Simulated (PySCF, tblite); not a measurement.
**C₅H₅F₃GaNO, a complex of two parts: infrared bands, interaction energy, NMR shifts and electronic excitations**

Wanted: the infrared bands, interaction energy, NMR shifts and electronic excitations for `[F][Ga]([F])[F]` with `[O-][n+]1ccccc1`.

Programs: tblite 0.8.0 and PySCF 2.14.0. All values are calculated, for the isolated system unless a continuum is named. Atoms count from 0, parts from 1.

## 1. Starting point

16 atoms, charge 0, multiplicity 1; geometry: rigid parts in contact. Parts: 1 = atoms 0–3, `[F][Ga]([F])[F]`, charge 0; 2 = atoms 4–15, `[O-][n+]1ccccc1`, charge 0.

## 2. Search for minima with GFN1-xTB

The job: settings as JSON, then the geometry in Å.

```
{"job": {"kind": "dock", "xc": "GFN1-xTB", "basis": "xTB"}, "charge": 0, "multiplicity": 1, "parts": [{"atoms": "0-3", "charge": 0, "multiplicity": 1}, {"atoms": "4-15", "charge": 0, "multiplicity": 1}]}
F      0.664636    -0.091216     1.528441
Ga    -0.000580    -0.000281     0.000017
F      0.019968    -1.336702    -1.000510
F     -0.684024     1.428199    -0.527948
O     -0.662905    -2.536842     1.012983
N     -1.287830    -2.045481     1.979264
C     -0.627624    -1.701599     3.116595
C     -1.299871    -1.156005     4.187476
C     -2.672585    -0.949705     4.120413
C     -3.333048    -1.310895     2.952256
C     -2.631263    -1.853897     1.899071
H      0.438227    -1.888765     3.103945
H     -0.744099    -0.891675     5.078932
H     -3.212370    -0.520047     4.954297
H     -4.403018    -1.171198     2.855647
H     -3.083055    -2.155846     0.963215
```

Level: GFN1-xTB search for minima from random contacts, gas phase.

Command:

```sh
> OMP_NUM_THREADS=1 python cluster_run.py task.json out
```

The driver reads the jobs from task.json and runs them one after another.

The program printed:

```text
step      E/eV     max force
  0   -1032.23900    0.863
  1   -1032.26540    0.865
  2   -1032.31536    0.926
  3   -1032.39314    0.860
  4   -1032.46926    1.071
  5   -1032.51139    0.979
  6   -1032.58247    0.851
  7   -1032.63419    1.068
  8   -1032.68532    1.183
  9   -1032.78155    0.863
 10   -1032.83411    0.822
 11   -1032.88731    0.714
 12   -1032.93586    0.898
 13   -1032.96509    1.122
 14   -1033.02599    0.712
 15   -1033.09215    0.456
 16   -1033.12285    0.697
 17   -1033.15565    0.636
 18   -1033.19198    0.428
 19   -1033.22565    0.441
 20   -1033.27619    0.595
 21   -1033.32413    0.656
 22   -1033.36292    0.496
 23   -1033.39380    0.335
 24   -1033.41563    0.254
 25   -1033.42600    0.204
 26   -1033.43344    0.302
 27   -1033.44047    0.246
 28   -1033.44863    0.245
 29   -1033.45384    0.156
 30   -1033.45655    0.142
 31   -1033.45915    0.116
 32   -1033.46216    0.190
 33   -1033.46557    0.203
 34   -1033.46795    0.126
 35   -1033.46917    0.074
 36   -1033.47007    0.077
 37   -1033.47106    0.105
 38   -1033.47196    0.090
 39   -1033.47262    0.058
 40   -1033.47313    0.049
 41   -1033.47367    0.092
 42   -1033.47425    0.096
 43   -1033.47469    0.055
 44   -1033.47497    0.036
 45   -1033.47523    0.049
 46   -1033.47547    0.061
 47   -1033.47563    0.038
 48   -1033.47570    0.017
 49   -1033.47573    0.014

distinct minima (kcal/mol above the lowest): 0.00 0.99
binding energy -37.736 kcal/mol
```

Along the way:

```
step  energy from step 0 (eV)  largest force (eV/Å)
   0                   0.0000                0.8623
   2                  -0.0764                0.9259
   4                  -0.2303                1.0710
   6                  -0.3435                0.8515
   8                  -0.4463                1.1829
  10                  -0.5951                0.8217
  12                  -0.6969                0.8984
  14                  -0.7870                0.7129
  16                  -0.8838                0.6974
  18                  -0.9530                0.4279
  20                  -1.0372                0.5950
  22                  -1.1239                0.4962
  24                  -1.1766                0.2535
  26                  -1.1944                0.3022
  28                  -1.2096                0.2454
  30                  -1.2176                0.1418
  32                  -1.2232                0.1901
  34                  -1.2289                0.1262
  36                  -1.2311                0.0777
  38                  -1.2330                0.0899
  40                  -1.2341                0.0497
  42                  -1.2352                0.0964
  44                  -1.2360                0.0354
  46                  -1.2365                0.0616
  48                  -1.2367                0.0166
  49                  -1.2367                0.0147
```

Distances of close pairs at the start and the end, largest changes first:

```
  bond  before (Å)  after (Å)  change (Å)
Ga1–O4       2.811      1.938      -0.872
 O4–N5       1.251      1.301      +0.050
F0–Ga1       1.669      1.711      +0.041
Ga1–F3       1.669      1.709      +0.040
Ga1–F2       1.670      1.689      +0.019
N5–C10       1.359      1.341      -0.018
 N5–C6       1.359      1.341      -0.018
C9–C10       1.377      1.379      +0.002
```

Bonds that formed: Ga1–O4.

Contacts between the parts in the structure taken on (a selection, picked against the atoms' radii; other short pairs can be missing):

```
   atoms  distance (Å)  kind (by distance and angle)  angle (°)
Ga1···O4          1.94              bonding distance          –
Ga1···N5          2.69  inside the van der Waals sum          –
```

Minima and a leading contact of each: 0.00 kcal/mol, Ga1···O4 1.94 Å (bond); 0.99 kcal/mol, Ga1···O4 1.94 Å (bond).

## 3. Infrared spectrum: GFN1-xTB

The job: settings as JSON, then the geometry in Å.

```
{"job": {"kind": "ir", "xc": "GFN1-xTB", "basis": "xTB"}, "charge": 0, "multiplicity": 1, "parts": [{"atoms": "0-3", "charge": 0, "multiplicity": 1}, {"atoms": "4-15", "charge": 0, "multiplicity": 1}]}
F      1.162069    -0.051649     1.251581
Ga     0.080230    -0.572753     0.032974
F      0.764728    -1.081640    -1.424722
F     -1.264241     0.478338    -0.058968
O     -0.740167    -2.115841     0.870950
N     -1.376746    -1.774615     1.952783
C     -0.680000    -1.541889     3.075249
C     -1.339853    -1.163738     4.224560
C     -2.721911    -1.031356     4.212694
C     -3.408917    -1.284951     3.032849
C     -2.711689    -1.655494     1.902671
H      0.393798    -1.647576     2.995582
H     -0.769784    -0.966912     5.123651
H     -3.253693    -0.730548     5.106331
H     -4.485885    -1.185843     2.984319
H     -3.167381    -1.855487     0.941588
```

Level: GFN1-xTB harmonic vibrations, gas phase.

The program printed:

```text
mode    cm-1     km/mol
  1       9.4      0.67
  2      27.0      1.27
  3      65.0      0.88
  4     114.2      1.84
  5     131.6      1.77
  6     163.2     34.75
  7     166.4     33.09
  8     171.1     45.34
  9     192.5     52.32
 10     346.0     66.06
 11     374.7      1.05
 12     472.9     21.44
 13     490.4     29.52
 14     507.1     11.89
 15     525.8     10.51
 16     541.5    110.02
 17     581.2    125.73
 18     611.2      0.12
 19     639.0     12.90
 20     748.3     91.88
 21     824.3      0.59
 22     851.5     67.26
 23     858.0      5.74
 24     900.9      0.03
 25     916.4      0.86
 26    1011.9      1.95
 27    1071.0      3.52
 28    1084.3     13.27
 29    1127.3      0.08
 30    1140.7     10.86
 31    1260.4      4.51
 32    1269.3    311.67
 33    1275.7      0.24
 34    1445.2    216.70
 35    1455.7      2.64
 36    1560.5      2.86
 37    1605.2     31.62
 38    3122.0      0.31
 39    3123.6      3.57
 40    3129.2      0.34
 41    3134.5      0.14
 42    3141.1      2.20
```

The strongest bands and the atoms that carry them:

```
cm⁻¹  km/mol                                  atoms
 542   110.0             F3 39 %, F0 33 %, Ga1 27 %
 581   125.7                      F2 61 %, Ga1 28 %
 748    91.9  H13 21 %, N5 20 %, H14 12 %, H12 12 %
 852    67.3              O4 27 %, C9 22 %, C7 21 %
1269   311.7                       N5 41 %, O4 25 %
1445   216.7     N5 21 %, C9 12 %, C7 11 %, C6 10 %
```

Strongest bands of the parts alone (cm⁻¹, km/mol): part 1: 116 (76), 633 (118), 633 (118); part 2: 749 (102), 1486 (363), 1618 (139). Tight-binding stretches of bonds to Ge, As and heavier atoms can be hundreds of cm⁻¹ off.

On forming the cluster at 298.15 K and 1 atm (harmonic, kcal/mol): zero-point energy +0.76, all enthalpy terms beyond the electronic energy +1.10, −TΔS +10.40.

## 4. Counterpoise and decomposition: PBE0-D3(BJ)/def2-SVP

Settings changed since step 3:

```diff
@@ -1,2 +1,2 @@
-{"job": {"kind": "ir", "xc": "GFN1-xTB", "basis": "xTB"}, "charge": 0, "multiplicity": 1, "parts": [{"atoms": "0-3", "charge": 0, "multiplicity": 1}, {"atoms": "4-15", "charge": 0, "multiplicity": 1}]}
+{"job": {"kind": "inter", "xc": "PBE0", "basis": "def2-SVP", "disp": "d3bj", "pairs": false}, "charge": 0, "multiplicity": 1, "parts": [{"atoms": "0-3", "charge": 0, "multiplicity": 1}, {"atoms": "4-15", "charge": 0, "multiplicity": 1}]}
 F      1.162069    -0.051649     1.251581
```

With the program's defaults for keys left out, this is: PBE0-D3(BJ)/def2-SVP interaction energy, counterpoise and uncorrected, gas phase.

The program printed:

```text
part 1, own basis, geometry of the cluster
coarse grid: 23320 points
cycle   1  E = -2223.2482266332  dE = -2.051e-01  |g| = 1.111e+00  |ddm| = 2.395e+00
cycle   2  E = -2222.8218551673  dE =  4.264e-01  |g| = 1.978e+00  |ddm| = 2.229e+00
cycle   3  E = -2223.4577533178  dE = -6.359e-01  |g| = 4.209e-02  |ddm| = 1.442e+00
cycle   4  E = -2223.4578536964  dE = -1.004e-04  |g| = 4.071e-02  |ddm| = 4.836e-02
cycle   5  E = -2223.4580676840  dE = -2.140e-04  |g| = 7.435e-03  |ddm| = 2.334e-02
cycle   6  E = -2223.4580756689  dE = -7.985e-06  |g| = 3.077e-03  |ddm| = 6.152e-03
final grid: 48104 points
cycle   7  E = -2223.4580619292  dE =  2.306e-06  |g| = 4.938e-03  |ddm| = 4.898e-03
cycle   8  E = -2223.4580549275  dE =  7.002e-06  |g| = 8.168e-03  |ddm| = 7.969e-03
cycle   9  E = -2223.4580657882  dE = -1.086e-05  |g| = 3.599e-04  |ddm| = 5.055e-03
cycle  10  E = -2223.4580658020  dE = -1.381e-08  |g| = 1.614e-05  |ddm| = 1.604e-04
cycle  11  E = -2223.4580658020  dE = -3.365e-11  |g| = 9.659e-06  |ddm| = 1.548e-05
converged SCF energy = -2223.4580658020

part 2, own basis, geometry of the cluster
coarse grid: 10680 points
cycle   1  E = -322.6262321387  dE =  1.436e+00  |g| = 8.868e-01  |ddm| = 4.022e+00
cycle   2  E = -321.5546061971  dE =  1.072e+00  |g| = 2.261e+00  |ddm| = 4.457e+00
cycle   3  E = -322.7515298626  dE = -1.197e+00  |g| = 3.717e-01  |ddm| = 3.880e+00
cycle   4  E = -322.7803693679  dE = -2.884e-02  |g| = 1.979e-01  |ddm| = 6.405e-01
cycle   5  E = -322.7896109498  dE = -9.242e-03  |g| = 4.828e-02  |ddm| = 2.445e-01
cycle   6  E = -322.7902238900  dE = -6.129e-04  |g| = 1.030e-02  |ddm| = 6.782e-02
cycle   7  E = -322.7902504987  dE = -2.661e-05  |g| = 4.346e-03  |ddm| = 1.519e-02
cycle   8  E = -322.7902548246  dE = -4.326e-06  |g| = 4.918e-04  |ddm| = 4.457e-03
final grid: 105104 points
cycle   9  E = -322.8390675150  dE = -6.688e-06  |g| = 1.118e-02  |ddm| = 2.649e-02
cycle  10  E = -322.8389525409  dE =  1.150e-04  |g| = 2.536e-02  |ddm| = 3.898e-02
cycle  11  E = -322.8390941513  dE = -1.416e-04  |g| = 2.433e-03  |ddm| = 3.123e-02
cycle  12  E = -322.8390955665  dE = -1.415e-06  |g| = 4.536e-04  |ddm| = 3.252e-03
cycle  13  E = -322.8390956013  dE = -3.478e-08  |g| = 1.879e-04  |ddm| = 4.843e-04
cycle  14  E = -322.8390956105  dE = -9.147e-09  |g| = 4.410e-05  |ddm| = 2.484e-04
cycle  15  E = -322.8390956109  dE = -4.565e-10  |g| = 1.336e-05  |ddm| = 5.601e-05
converged SCF energy = -322.8390956109

part 1, own basis, relaxed alone
coarse grid: 23320 points
cycle   1  E = -2223.2730991845  dE = -1.463e-01  |g| = 1.091e+00  |ddm| = 2.417e+00
cycle   2  E = -2222.9494504798  dE =  3.236e-01  |g| = 1.825e+00  |ddm| = 2.036e+00
cycle   3  E = -2223.4678096378  dE = -5.184e-01  |g| = 2.400e-02  |ddm| = 1.276e+00
cycle   4  E = -2223.4678553351  dE = -4.570e-05  |g| = 1.968e-02  |ddm| = 2.038e-02
cycle   5  E = -2223.4678977593  dE = -4.242e-05  |g| = 1.979e-03  |ddm| = 8.890e-03
cycle   6  E = -2223.4678981615  dE = -4.022e-07  |g| = 2.548e-04  |ddm| = 8.605e-04
final grid: 48104 points
cycle   7  E = -2223.4678508662  dE = -6.294e-08  |g| = 3.017e-04  |ddm| = 5.255e-04
cycle   8  E = -2223.4678508560  dE =  1.021e-08  |g| = 3.878e-04  |ddm| = 4.007e-04
cycle   9  E = -2223.4678508796  dE = -2.357e-08  |g| = 5.038e-05  |ddm| = 2.477e-04
cycle  10  E = -2223.4678508799  dE = -2.929e-10  |g| = 1.282e-05  |ddm| = 3.072e-05
converged SCF energy = -2223.4678508799

part 2, own basis, relaxed alone
coarse grid: 10680 points
cycle   1  E = -322.6403739932  dE =  1.459e+00  |g| = 8.680e-01  |ddm| = 4.035e+00
cycle   2  E = -321.8324983696  dE =  8.079e-01  |g| = 2.074e+00  |ddm| = 3.883e+00
cycle   3  E = -322.7615158529  dE = -9.290e-01  |g| = 3.444e-01  |ddm| = 3.299e+00
cycle   4  E = -322.7862746711  dE = -2.476e-02  |g| = 1.748e-01  |ddm| = 5.809e-01
cycle   5  E = -322.7935220388  dE = -7.247e-03  |g| = 4.270e-02  |ddm| = 2.227e-01
cycle   6  E = -322.7939998718  dE = -4.778e-04  |g| = 9.841e-03  |ddm| = 5.980e-02
cycle   7  E = -322.7940243442  dE = -2.447e-05  |g| = 4.053e-03  |ddm| = 1.394e-02
cycle   8  E = -322.7940280643  dE = -3.720e-06  |g| = 4.652e-04  |ddm| = 4.007e-03
final grid: 105104 points
cycle   9  E = -322.8429229559  dE = -4.347e-06  |g| = 1.195e-02  |ddm| = 2.870e-02
cycle  10  E = -322.8427932695  dE =  1.297e-04  |g| = 2.700e-02  |ddm| = 4.193e-02
cycle  11  E = -322.8429532564  dE = -1.600e-04  |g| = 2.467e-03  |ddm| = 3.306e-02
cycle  12  E = -322.8429547246  dE = -1.468e-06  |g| = 4.866e-04  |ddm| = 3.248e-03
cycle  13  E = -322.8429547691  dE = -4.452e-08  |g| = 1.739e-04  |ddm| = 5.304e-04
cycle  14  E = -322.8429547770  dE = -7.883e-09  |g| = 4.282e-05  |ddm| = 2.296e-04
cycle  15  E = -322.8429547774  dE = -4.346e-10  |g| = 1.256e-05  |ddm| = 5.466e-05
converged SCF energy = -322.8429547774

cluster
final grid: 153208 points
cycle   1  E = -2546.3693890335  dE = -6.765e-02  |g| = 2.090e-01  |ddm| = 1.430e+00
cycle   2  E = -2546.3442744888  dE =  2.511e-02  |g| = 3.886e-01  |ddm| = 7.983e-01
cycle   3  E = -2546.3808236617  dE = -3.655e-02  |g| = 3.973e-02  |ddm| = 4.853e-01
cycle   4  E = -2546.3811268189  dE = -3.032e-04  |g| = 1.069e-02  |ddm| = 4.342e-02
cycle   5  E = -2546.3811419538  dE = -1.513e-05  |g| = 7.479e-03  |ddm| = 1.766e-02
cycle   6  E = -2546.3811548472  dE = -1.289e-05  |g| = 1.909e-03  |ddm| = 7.989e-03
cycle   7  E = -2546.3811555568  dE = -7.095e-07  |g| = 4.517e-04  |ddm| = 2.104e-03
cycle   8  E = -2546.3811556006  dE = -4.381e-08  |g| = 1.648e-04  |ddm| = 5.408e-04
cycle   9  E = -2546.3811556056  dE = -4.989e-09  |g| = 4.510e-05  |ddm| = 1.759e-04
cycle  10  E = -2546.3811556059  dE = -3.388e-10  |g| = 1.361e-05  |ddm| = 4.939e-05
converged SCF energy = -2546.3811556059

part 1 in the basis of the cluster
final grid: 153208 points
cycle   1  E = -2223.4632203493  dE = -5.140e-03  |g| = 1.277e-02  |ddm| = 5.740e-01
cycle   2  E = -2223.4632176925  dE =  2.657e-06  |g| = 1.644e-02  |ddm| = 3.003e-02
cycle   3  E = -2223.4632617303  dE = -4.404e-05  |g| = 2.275e-03  |ddm| = 1.273e-02
cycle   4  E = -2223.4632623886  dE = -6.583e-07  |g| = 1.108e-03  |ddm| = 2.034e-03
cycle   5  E = -2223.4632625215  dE = -1.329e-07  |g| = 1.571e-04  |ddm| = 6.070e-04
cycle   6  E = -2223.4632625247  dE = -3.239e-09  |g| = 7.706e-05  |ddm| = 1.498e-04
cycle   7  E = -2223.4632625257  dE = -9.127e-10  |g| = 4.244e-06  |ddm| = 4.887e-05
converged SCF energy = -2223.4632625257

part 2 in the basis of the cluster
final grid: 153208 points
cycle   1  E = -322.8452121933  dE = -6.122e-03  |g| = 2.159e-02  |ddm| = 4.819e-01
cycle   2  E = -322.8449695754  dE =  2.426e-04  |g| = 4.300e-02  |ddm| = 8.945e-02
cycle   3  E = -322.8453701554  dE = -4.006e-04  |g| = 5.145e-03  |ddm| = 5.704e-02
cycle   4  E = -322.8453761874  dE = -6.032e-06  |g| = 2.487e-03  |ddm| = 8.282e-03
cycle   5  E = -322.8453777406  dE = -1.553e-06  |g| = 8.369e-04  |ddm| = 3.248e-03
cycle   6  E = -322.8453779145  dE = -1.738e-07  |g| = 1.827e-04  |ddm| = 9.578e-04
cycle   7  E = -322.8453779227  dE = -8.191e-09  |g| = 6.424e-05  |ddm| = 2.625e-04
cycle   8  E = -322.8453779235  dE = -8.206e-10  |g| = 2.415e-05  |ddm| = 7.646e-05
converged SCF energy = -322.8453779235

Interaction energy (kcal/mol)
  counterpoise      -48.013
  uncorrected       -55.211
  dispersion part    -2.509
  deformation         8.558
  binding           -39.455

Decomposition of the uncorrected value (kcal/mol)
  electrostatic     -62.373
  Pauli              59.507
  orbital           -49.835
  dispersion         -2.509

Charge of each part in the cluster: -0.174 0.174
```

Wall time 1.8 min (1 thread of Intel Xeon Platinum 8259CL at 2.50GHz, shared host); peak memory 0.59 GiB.

Contacts at this geometry (a selection, picked against the atoms' radii; other short pairs can be missing):

```
   atoms  distance (Å)  kind (by distance and angle)  angle (°)
Ga1···O4          1.94              bonding distance          –
Ga1···N5          2.69  inside the van der Waals sum          –
```

The decomposition goes in steps from the parts' own densities: electrostatics between them unchanged, then the rise on making their orbitals orthogonal (called Pauli here; it holds the exchange-correlation between the parts too, so it can be small or negative at long range), then orbital relaxation, then the dispersion term. Charges of the parts share the cluster's density out in proportion to the parts' own densities.

The SCF energies in the log hold no dispersion term; the tabulated energies do.

The parts:

```
part           SMILES  deformation (kcal/mol)  HOMO alone (eV)  charge in the cluster (e)
   1  [F][Ga]([F])[F]                    6.14           -11.62                     -0.174
   2  [O-][n+]1ccccc1                    2.42            -6.21                      0.174
```

[end of part 1 of 4]
